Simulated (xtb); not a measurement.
# GeH2F (SMILES [F][GeH2]): GFN2-xTB

What is the electronic atomisation energy of GeH2F at GFN2-xTB? 

Program for the calculation: xtb 6.7.1.

9 further runs of the same task are left out: 9 set aside as unsound or not needed.

## 1. The molecule

GeH2F has 4 atoms, charge 0, and is taken as a doublet. SMILES: `[F][GeH2]`. The shape is that of a PBE0-D4/def2-TZVP optimisation.

Bond lengths: F1–Ge2 1.745 Å, Ge2–H3 1.549 Å, Ge2–H4 1.549 Å. Angles: F1–Ge2–H3 105.4°, F1–Ge2–H4 105.4°, H3–Ge2–H4 113.3°.

## 2. Energy and gradient at GFN2-xTB

geom.xyz reads:

```xyz
4

F      0.13820000    -0.58540000     1.44200000
Ge     0.30570000    -0.22320000    -0.25710000
H     -1.07880000    -0.52780000    -0.88200000
H      0.69040000     1.27600000    -0.32310000
```

On the command line:

```sh
$ xtb geom.xyz --gfn 2 -u 1 --grad | tee run.log
```

Output:

```text
* xtb version 6.7.1
[...]
          :  # basis functions                  16          :
[...]
          :  # electrons                        13          :
[...]
          :  Hamiltonian                  GFN2-xTB          :
[...]
          :  net charge                          0          :
          :  unpaired electrons                  1          :
[...]
   *** convergence criteria satisfied after 11 iterations ***
[...]
         ::                     SUMMARY                     ::
         :::::::::::::::::::::::::::::::::::::::::::::::::::::
         :: total energy              -7.671795181059 Eh    ::
         :: gradient norm              0.036072540159 Eh/a0 ::
         :: HOMO-LUMO gap              5.341362028126 eV    ::
         ::.................................................::
         :: SCC energy                -7.683190236761 Eh    ::
         :: -> isotropic ES            0.003831430916 Eh    ::
         :: -> anisotropic ES          0.000627645622 Eh    ::
         :: -> anisotropic XC         -0.000072657732 Eh    ::
         :: -> dispersion             -0.001027950021 Eh    ::
         :: repulsion energy           0.011395055702 Eh    ::
         :: add. restraining           0.000000000000 Eh    ::
         :: total charge               0.000000000000 e     ::
         :::::::::::::::::::::::::::::::::::::::::::::::::::::
[...]
         7        1.0000           -0.3528317              -9.6010 (HOMO)
         8                         -0.1565402              -4.2597 (LUMO)
[...]
     #   Z          covCN         q      C6AA      α(0)
     1   9 F        0.715    -0.258    11.857     4.066
     2  32 Ge       2.563     0.250   216.993    28.841
     3   1 H        0.924     0.004     2.997     2.707
     4   1 H        0.924     0.004     2.997     2.707
[...]
     #   Z sym  total        # sym  WBO       # sym  WBO       # sym  WBO
 ---------------------------------------------------------------------------
     1   9 F    1.261 --     2 Ge   1.176
     2  32 Ge   2.842 --     1 F    1.176     4 H    0.833     3 H    0.833
     3   1 H    0.980 --     2 Ge   0.833     4 H    0.104
     4   1 H    0.980 --     2 Ge   0.833     3 H    0.104
 ---------------------------------------------------------------------------
[...]
molecular dipole:
                 x           y           z       tot (Debye)
 q only:        0.075       0.184      -0.832
   full:       -0.046       0.292      -0.797       2.161
molecular quadrupole (traceless):
[...]
          | TOTAL ENERGY               -7.671795181059 Eh   |
          | GRADIENT NORM               0.036072540159 Eh/α |
          | HOMO-LUMO GAP               5.341362028126 eV   |
           -------------------------------------------------
[...]
```

Standard error:

```text
normal termination of xtb
```

Wall time 0.029 s (1 thread of Intel Xeon Platinum 8488C (Sapphire Rapids), shared host).

## 3. The F atom: the energy at GFN2-xTB

coord reads:

```
$coord angs
     0.0000000     0.0000000     0.0000000  F
$end
```

Run the same way, it converges to -4.61934 Eh (log not shown).

## 4. The Ge atom: a single-point energy at GFN2-xTB

in.coord reads:

```
$coord angs
     0.0000000     0.0000000     0.0000000  Ge
$end
```

Run the same way, it converges to -1.80809 Eh (log not shown).

## 5. The H atom: a single-point energy at GFN2-xTB

in.coord reads:

```
$coord angs
     0.0000000     0.0000000     0.0000000  H
$end
```

Run the same way, it converges to -0.39348 Eh (log not shown).

## 6. Outcome

At GFN2-xTB:

| quantity | value |
| --- | --- |
| molecule: total energy | -7.67180 Eh |
| molecule: dipole moment | 2.16 D |
| molecule: HOMO energy (partly filled) | -9.60 eV |
| molecule: LUMO energy | -4.26 eV |
| molecule: dispersion energy | -2.70 kJ/mol |
| molecule: largest force on an atom | 1.585 eV/Å |
| molecule: mean polarisability (D4 model) | 38.3 bohr³ |
| F atom: total energy | -4.61934 Eh |
| F atom: dipole moment | 0.00 D |
| F atom: HOMO energy (partly filled) | -15.75 eV |
| F atom: mean polarisability (D4 model) | 3.6 bohr³ |
| Ge atom: total energy | -1.80809 Eh |
| Ge atom: dipole moment | 0.00 D |
| Ge atom: HOMO energy (partly filled) | -6.11 eV |
| Ge atom: LUMO energy | -6.11 eV |
| Ge atom: mean polarisability (D4 model) | 41.6 bohr³ |
| H atom: total energy | -0.39348 Eh |
| H atom: dipole moment | 0.00 D |
| H atom: HOMO energy (partly filled) | -10.71 eV |
| H atom: mean polarisability (D4 model) | 5.0 bohr³ |
| electronic atomisation energy | 12.446 eV |

What this shows: The method runs without spin polarisation, so open shells lack the exchange term that lowers high spin: such energies come out too high. The largest force (molecule) is 1.59 eV/Å: the shape isn't a stationary point for this species at this level. Taking the molecule apart into free atoms costs 12.45 eV (287 kcal/mol), before zero-point energy and without spin-orbit coupling. Tight-binding and semi-empirical models aren't fitted to free atoms, so this value can be far from the true one.
